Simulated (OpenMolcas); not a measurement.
**SnNH4Cl (SMILES [NH2][SnH2][Cl]): a chain of runs**

We compute the energy (HF/ANO-R0), then the energy (CASSCF(2,2)/ANO-R1), then an energy scan (CASPT2(2,2)/ANO-R1), then the energy along one coordinate (SC-NEVPT2(2,2)/ANO-R1), then an energy scan (MC-PDFT[tPBE](2,2)/ANO-R1) of SnNH4Cl. 

The calculation is run with OpenMolcas 26.06.

### 1 The system as given

SnNH4Cl: 7 atoms, total charge 0, spin state singlet. SMILES: `[NH2][SnH2][Cl]`. Geometry: relaxed at PBE0-D4/def2-TZVP. This is one conformer, not always the lowest.

Bond lengths: N1–Sn2 2.002 Å, Sn2–Cl3 2.335 Å, N1–H4 1.009 Å, N1–H5 1.009 Å, Sn2–H6 1.700 Å, Sn2–H7 1.700 Å. Angles: N1–Sn2–Cl3 106.6°, N1–Sn2–H6 110.9°, N1–Sn2–H7 110.9°, Cl3–Sn2–H6 105.3°, Cl3–Sn2–H7 105.3°, Sn2–N1–H4 116.4°, Sn2–N1–H5 116.4°, H6–Sn2–H7 117.0°, H4–N1–H5 109.9°.

### 2 A single-point energy at HF/ANO-R0 (sfX2C) (run 1)

File geom.xyz:

```xyz
7

N     -0.972800    -0.020100    -0.835200
Sn     0.562300     0.041400     0.449100
Cl     0.846400    -2.133500     1.251000
H     -1.803500     0.485500    -0.566500
H     -0.756400     0.165200    -1.803000
H      0.172800     0.976800     1.814600
H      2.012400     0.416800    -0.355700
```

File step1.inp:

```
&GATEWAY
  Coord=geom.xyz
  Basis=ANO-R0
  Group=NoSym

&SEWARD

&SCF
  PrOrbitals=0

&LOCALISATION
  Occupied
  Freeze
  Pipek-Mezey

&LOCALISATION
  FileOrb=$Project.LocOrb
  Virtual
  Pipek-Mezey
```

The run is started by

```bash
$ export MOLCAS_MEM=1860
$ pymolcas step1.inp > step1.log
```

Output:

```text
--- Start Module: gateway ---
[...]
--- Stop Module: gateway /rc=_RC_ALL_IS_WELL_ ---
[...]
      Basis functions           45
[...]
       Convergence after  12 Iterations
[...]
::    Total SCF energy                              -6691.0935082602
[...]
      Total spin, S                                     0.0000000000
[...]
      Total electronic charge=   78.000000
      Total            charge=   -0.000000
[...]
      Dipole Moment (debye):
      Origin of the operator (angstrom)=    0.4801   -0.3925    0.4915
                   X= -1.6978E+00               Y=  1.6047E+00               Z= -1.8545E+00           Total=  2.9827E+00
      Quadrupole Moment (debye*angstrom):
[...]
--- Start Module: localisation ---
[...]
--- Stop Module: localisation /rc=_RC_ALL_IS_WELL_ ---
--- Start Module: localisation ---
[...]
--- Stop Module: localisation /rc=_RC_ALL_IS_WELL_ ---
[...]
```

Run time: 8.1 s. Hardware: 1 thread of AMD EPYC 7R43 (Zen 3), shared host; peak memory 0.41 GiB.

### 3 A single-point energy at CASSCF(2,2)/ANO-R1 (sfX2C, RICD fitting) (run 2)

geom.xyz is that of step 2.

File step2.inp:

```
&gateway
coord
geom.xyz
basis
ANO-R0
group
NoSym
&seward
&rasscf
fileorb
$CurrDir/step1.LocOrb
alter
1
1 35 39
spin
1
nactel
2 0 0
inactive
38
ras2
2
orblisting
Nothing
>>> COPY $Project.RunFile RUNFIL1
>>> COPY $Project.RasOrb INPORB
&gateway
coord
geom.xyz
basis
ANO-R1
group
NoSym
ricd
&seward
>>> COPY $Project.RunFile RUNFIL2
&expbas
&rasscf
fileorb
$Project.ExpOrb
spin
1
nactel
2 0 0
inactive
38
ras2
2
orblisting
Nothing
```

The run is started by

```bash
$ export MOLCAS_MEM=1860
$ pymolcas step2.inp > step2.log
```

Output:

```text
--- Start Module: gateway ---
[...]
--- Stop Module: gateway /rc=_RC_ALL_IS_WELL_ ---
[...]
      Basis functions           45
[...]
      Number of active orbitals                  2
[...]
      Spin quantum number                      0.0
[...]
      Active orbitals                            2
[...]
      Number of CSFs                             3
[...]
      Number of root(s) required                 1
[...]
      Convergence after  9 iterations
[...]
      printout of CI-coefficients larger than  0.05 for root  1
      energy=   -6691.100421
      conf/sym  11     Coeff  Weight
             1  20   0.99538 0.99079
             3  02  -0.09598 0.00921
      Natural orbitals and occupation numbers for root  1
      sym 1:   1.981576   0.018424
      ************************************************************************************************************************
      *                                                    Final results                                                     *
[...]
::    RASSCF root number  1 Total energy:  -6691.10042079
[...]
      Basis functions           95
[...]
--- Start Module: expbas ---
[...]
--- Stop Module: expbas /rc=_RC_ALL_IS_WELL_ ---
--- Start Module: rasscf ---
[...]
      Convergence after 13 iterations
[...]
      Natural orbitals and occupation numbers for root  1
      sym 1:   1.973800   0.026200
      ************************************************************************************************************************
      *                                                    Final results                                                     *
[...]
::    RASSCF root number  1 Total energy:  -6691.62703268
[...]
      Total electronic charge=   78.000000
      Total            charge=   -0.000000
[...]
      Dipole Moment (debye):
      Origin of the operator (angstrom)=    0.4801   -0.3925    0.4915
                   X= -4.0434E-01               Y=  3.8356E+00               Z= -1.1837E+00           Total=  4.0344E+00
      Quadrupole Moment (debye*angstrom):
[...]
--- Stop Module: rasscf /rc=_RC_ALL_IS_WELL_ ---
[...]
```

It took 37 s on 1 thread of AMD EPYC 7R43 (Zen 3), shared host; peak memory 0.41 GiB.

### 4 The energy along one coordinate at CASPT2(2,2)/ANO-R1 (sfX2C, RICD fitting, ipea shift 0.25 Eh, pt2 variant SS) (run 3)

File step3.input:

```
* ClH4NSn CASPT2
>>> COPY $CurrDir/step2.RasOrb $Project.RasOrb
>>> ForEach K in (1, 2, 3, 4, 5, 6, 7, 8, 9)

&GATEWAY
  Coord=$CurrDir/point$K.xyz
  Basis=ANO-R1
  Group=NoSym
  RICD

&SEWARD

&RASSCF
  FileOrb=$Project.RasOrb
  Spin=1
  Nactel=2 0 0
  Inactive=38
  Ras2=2
  OrbListing=Nothing

&CASPT2
  Imaginary=0.2
  Frozen=24
>>> EndDo
```

The run is started by

```bash
$ export MOLCAS_MEM=1860
$ pymolcas step3.input > step3.log
```

Output:

```text
[...]
      Basis functions           95
[...]
      Number of active orbitals                  2
[...]
      Spin quantum number                      0.0
[...]
      Active orbitals                            2
[...]
      Number of CSFs                             3
[...]
      Number of root(s) required                 1
[...]
      Convergence after 10 iterations
[...]
      Natural orbitals and occupation numbers for root  1
      sym 1:   1.981112   0.018888
      ************************************************************************************************************************
      *                                                    Final results                                                     *
[...]
::    RASSCF root number  1 Total energy:  -6691.61542729
[...]
::    CASPT2 Root  1     Total energy:  -6692.35764897
[...]
      Convergence after 10 iterations
[...]
      Natural orbitals and occupation numbers for root  1
      sym 1:   1.973820   0.026180
      ************************************************************************************************************************
      *                                                    Final results                                                     *
[...]
      Convergence after 11 iterations
[...]
      Natural orbitals and occupation numbers for root  1
      sym 1:   1.726757   0.273243
      ************************************************************************************************************************
      *                                                    Final results                                                     *
[...]
      Convergence after 11 iterations
[...]
      Natural orbitals and occupation numbers for root  1
      sym 1:   1.486540   0.513460
      ************************************************************************************************************************
      *                                                    Final results                                                     *
[...]
      Convergence after 10 iterations
[...]
      Natural orbitals and occupation numbers for root  1
      sym 1:   1.227205   0.772795
      ************************************************************************************************************************
      *                                                    Final results                                                     *
[...]
::    RASSCF root number  1 Total energy:  -6691.51372446
[...]
::    CASPT2 Root  1     Total energy:  -6692.24443962
[...]
      Convergence after  9 iterations
[...]
::    RASSCF root number  1 Total energy:  -6691.51164168
[...]
::    CASPT2 Root  1     Total energy:  -6692.24209304
[...]
```

Wall time 3.4 min (1 thread of AMD EPYC 7R43 (Zen 3), shared host); peak memory 0.27 GiB.

The scan, from its lowest point:

| H6–Sn2 (Å) | energy (kJ/mol) |
| --- | --- |
| 1.530 | 23.0 |
| 1.700 | 0.0 |
| 1.870 | 18.6 |
| 2.125 | 77.6 |
| 2.466 | 164.0 |
| 2.891 | 245.8 |
| 3.401 | 297.6 |
| 4.081 | 320.2 |
| 5.101 | 326.4 |

### 5 The energy along one coordinate at SC-NEVPT2(2,2)/ANO-R1 (sfX2C, RICD fitting, pt2 variant SC-NEVPT2) (run 4)

File step4.inp:

```
>>> COPY $CurrDir/step2.RasOrb $Project.RasOrb
>>> ForEach K in (1, 2, 3, 4, 5, 6, 7, 8, 9)

&gateway
  coord=$CurrDir/point$K.xyz
  basis=ANO-R1
  group=NoSym
  ricd

&seward

&rasscf
  fileorb=$Project.RasOrb
  spin=1
  nactel=2 0 0
  inactive=38
  ras2=2
  orblisting=Nothing

&caspt2
  sc-nevpt2
  frozen=24
>>> EndDo
```

The run is started by

```bash
$ export MOLCAS_MEM=1860
$ pymolcas step4.inp > step4.log
```

Output:

```text
[...]
      Basis functions           95
[...]
      Number of active orbitals                  2
[...]
      Spin quantum number                      0.0
[...]
      Active orbitals                            2
[...]
      Number of CSFs                             3
[...]
      Number of root(s) required                 1
[...]
      Convergence after 10 iterations
[...]
      printout of CI-coefficients larger than  0.05 for root  1
      energy=   -6691.615427
      conf/sym  11     Coeff  Weight
             1  20   0.99527 0.99056
             3  02  -0.09718 0.00944
      Natural orbitals and occupation numbers for root  1
      sym 1:   1.981112   0.018888
      ************************************************************************************************************************
      *                                                    Final results                                                     *
[...]
::    RASSCF root number  1 Total energy:  -6691.61542729
[...]
      E2 (Variational):          -0.7364492151
[...]
::    SC-NEVPT2 Root  1     Total energy:  -6692.35183555
[...]
      Convergence after 10 iterations
[...]
      Natural orbitals and occupation numbers for root  1
      sym 1:   1.973820   0.026180
      ************************************************************************************************************************
      *                                                    Final results                                                     *
[...]
      Convergence after 11 iterations
[...]
      Natural orbitals and occupation numbers for root  1
      sym 1:   1.726757   0.273243
      ************************************************************************************************************************
      *                                                    Final results                                                     *
[...]
      Convergence after 11 iterations
[...]
      Natural orbitals and occupation numbers for root  1
      sym 1:   1.486540   0.513460
      ************************************************************************************************************************
      *                                                    Final results                                                     *
[...]
      Convergence after 10 iterations
[...]
::    RASSCF root number  1 Total energy:  -6691.51372446
[...]
::    SC-NEVPT2 Root  1     Total energy:  -6692.24326228
[...]
      Convergence after  9 iterations
[...]
::    RASSCF root number  1 Total energy:  -6691.51164168
[...]
      E2 (Variational):          -0.7294533801
[...]
      Reference weight:           0.82809
[...]
::    SC-NEVPT2 Root  1     Total energy:  -6692.24109506
[...]
```

Run time: 3.7 min. Hardware: 1 thread of AMD EPYC 7R43 (Zen 3), shared host; peak memory 0.27 GiB.

The scan, from its lowest point:

| H6–Sn2 (Å) | energy (kJ/mol) |
| --- | --- |
| 1.530 | 24.7 |
| 1.700 | 0.0 |
| 1.870 | 17.0 |
| 2.125 | 74.1 |
| 2.466 | 158.7 |
| 2.891 | 238.7 |
| 3.401 | 288.6 |
| 4.081 | 309.8 |
| 5.101 | 315.5 |

### 6 The energy along one coordinate at MC-PDFT[tPBE](2,2)/ANO-R1 (sfX2C, RICD fitting) (run 5)

File step5.inp:

```
* ClH4NSn MC-PDFT
>>> EXPORT MOLCAS_PRINT=2
>>> COPY $CurrDir/step2.RasOrb $Project.RasOrb
>>> ForEach K in (1, 2, 3, 4, 5, 6, 7, 8, 9)
&GATEWAY
Coord=$CurrDir/point$K.xyz
Basis=ANO-R1
Group=NoSym
RICD
&SEWARD
&RASSCF
FileOrb=$Project.RasOrb
Spin=1
Nactel=2 0 0
Inactive=38
Ras2=2
OrbListing=Nothing
&MCPDFT
KSDFT=T:PBE
>>> EndDo
```

The run is started by

```bash
$ export MOLCAS_MEM=1860
$ pymolcas step5.inp > step5.log
```

Output:

```text
--- Start Module: gateway ---
[...]
      Basis functions           95
[...]
      Number of active orbitals                  2
[...]
      Spin quantum number                      0.0
[...]
      Active orbitals                            2
[...]
      Number of CSFs                             3
[...]
      Number of root(s) required                 1
[...]
      Convergence after 10 iterations
[...]
      printout of CI-coefficients larger than  0.05 for root  1
      energy=   -6691.615427
      conf/sym  11     Coeff  Weight
             1  20   0.99527 0.99056
             3  02  -0.09718 0.00944
      Natural orbitals and occupation numbers for root  1
      sym 1:   1.981112   0.018888
      ************************************************************************************************************************
      *                                                    Final results                                                     *
[...]
::    RASSCF root number  1 Total energy:  -6691.61542729
[...]
::    MCPDFT root number  1 Total energy:  -6694.72352720
[...]
      Convergence after 10 iterations
[...]
      Natural orbitals and occupation numbers for root  1
      sym 1:   1.973820   0.026180
      ************************************************************************************************************************
      *                                                    Final results                                                     *
[...]
      Convergence after 11 iterations
[...]
      Natural orbitals and occupation numbers for root  1
      sym 1:   1.726757   0.273243
      ************************************************************************************************************************
      *                                                    Final results                                                     *
[...]
      Convergence after 11 iterations
[...]
      Natural orbitals and occupation numbers for root  1
      sym 1:   1.486540   0.513460
      ************************************************************************************************************************
      *                                                    Final results                                                     *
[...]
      Convergence after 10 iterations
[...]
::    RASSCF root number  1 Total energy:  -6691.51372446
[...]
::    MCPDFT root number  1 Total energy:  -6694.61276676
[...]
      Convergence after  9 iterations
[...]
::    RASSCF root number  1 Total energy:  -6691.51164168
[...]
      Total electronic charge=   78.000000
      Total            charge=   -0.000000
[...]
::    MCPDFT root number  1 Total energy:  -6694.61133372
[...]
```

It took 3.5 min on 1 thread of AMD EPYC 7R43 (Zen 3), shared host; peak memory 0.27 GiB.

The scan, from its lowest point:

| H6–Sn2 (Å) | energy (kJ/mol) |
| --- | --- |
| 1.530 | 26.9 |
| 1.700 | 0.0 |
| 1.870 | 13.9 |
| 2.125 | 67.1 |
| 2.466 | 150.8 |
| 2.891 | 236.0 |
| 3.401 | 294.3 |
| 4.081 | 317.7 |
| 5.101 | 321.5 |

### 7 Outcome

```
                                                   quantity           value
                             run 1, HF/ANO-R0: total energy  -6691.09351 Eh
                            run 1, HF/ANO-R0: dipole moment          2.98 D
                              run 1, HF/ANO-R0: HOMO energy       -11.27 eV
                              run 1, HF/ANO-R0: LUMO energy         1.95 eV
                            run 1, HF/ANO-R0: HOMO–LUMO gap        13.23 eV
                    run 2, CASSCF(2,2)/ANO-R1: total energy  -6691.62703 Eh
  run 2, CASSCF(2,2)/ANO-R1: dipole moment (CASSCF density)          4.03 D
       run 3, CASPT2(2,2)/ANO-R1: lowest energy of the scan  -6692.36641 Eh
    run 4, SC-NEVPT2(2,2)/ANO-R1: lowest energy of the scan  -6692.36126 Eh
run 5, MC-PDFT[tPBE](2,2)/ANO-R1: lowest energy of the scan  -6694.73378 Eh
```

What this shows: Mulliken charges (run 1, HF/ANO-R0) run from -0.73 on N1 to +0.85 on Sn2; they depend strongly on the basis. Mulliken charges (run 2, CASSCF(2,2)/ANO-R1) run from -0.75 on N1 to +1.17 on Sn2.
